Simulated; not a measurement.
A first try at a single point in a Gaussian basis of CH₅InSe, SMILES [CH3][InH][SeH], using the program's Python interface.

The script reads `ch5inse.xyz`:
```text
8

C    -1.32252   -0.01899   -0.05771
In    0.72760    0.76843    0.30069
Se    2.65201   -0.79483   -0.19721
H    -2.06561    0.77327   -0.01833
H    -1.33051   -0.48857   -1.04069
H    -1.54113   -0.76971    0.70090
H     1.17060    2.34803    0.89001
H     1.70956   -1.81763   -0.57767
```

Script `ch5inse_energy.py`:
```python
"""Electronic structure of the CH5InSe molecule."""

import sys

import dft

BASIS = "def2-TZVP"
FUNCTIONAL = "pbe"
VDW = "d3bj"

mol = dft.Crystal.molecule_from_extxyz("ch5inse.xyz")

calc = (
    mol.calculation()
    .basis(gaussian=BASIS)
    .functional(FUNCTIONAL, dispersion=VDW)
    .hubbard("C", "p", u_eff=4.0)
)
try:
    r = calc.run(threads=1, backend="cpu").report
except dft.DftError as error:
    sys.exit(f"{type(error).__name__}: {error}")

for key in ("converged", "free_energy_ev", "reference_energy_ev", "n_frozen", "n_occupied", "n_virtual"):
    print(f"{key:22s} {r[key]}")

field = r["mean_field"]
print("<S^2> =", round(abs(field["state"]["spin_squared"]), 4), " all-electron relativity setting:", field["relativity"])
print("passes:", field["passes"])
if "symmetry" in field:
    print("occupied orbitals by irrep:", field["symmetry"]["occupied"])
```

```console
$ python ch5inse_energy.py
RefusalError: invalid value for `basis.gaussian`: such a run doesn't read hamiltonian.hubbard; remove what it names
```

What is wrong, and how is it mended?

The fault: a Hubbard U isn't read in a Gaussian basis. Mended:

```diff
--- before
+++ after
@@ -16,3 +16,2 @@
     .functional(FUNCTIONAL, dispersion=VDW)
-    .hubbard("C", "p", u_eff=4.0)
 )
```

After the fix:

```console
$ python ch5inse_energy.py
converged              True
free_energy_ev         -71631.857970225
reference_energy_ev    -71631.71151563236
n_frozen               0
n_occupied             [33, 33]
n_virtual              [126, 126]
<S^2> = 0.0  all-electron relativity setting: none
passes: {'evaluations': 17, 'products': 12}
occupied orbitals by irrep: [{'A': 33}, {'A': 33}]
```

Caveats:
- Total energies depend on the basis set; only differences at equal settings carry meaning.
- The geometry is a force-field or estimated start, not a minimum of this method, and the basis set is short of its limit.
- def2 sets replace the cores of elements past krypton by effective core potentials.
- Total less reference energy is the dispersion correction.
- Timing: 3.9 s on 1 thread of Arm Neoverse V2, with other jobs on the host, peak memory 0.25 GiB.
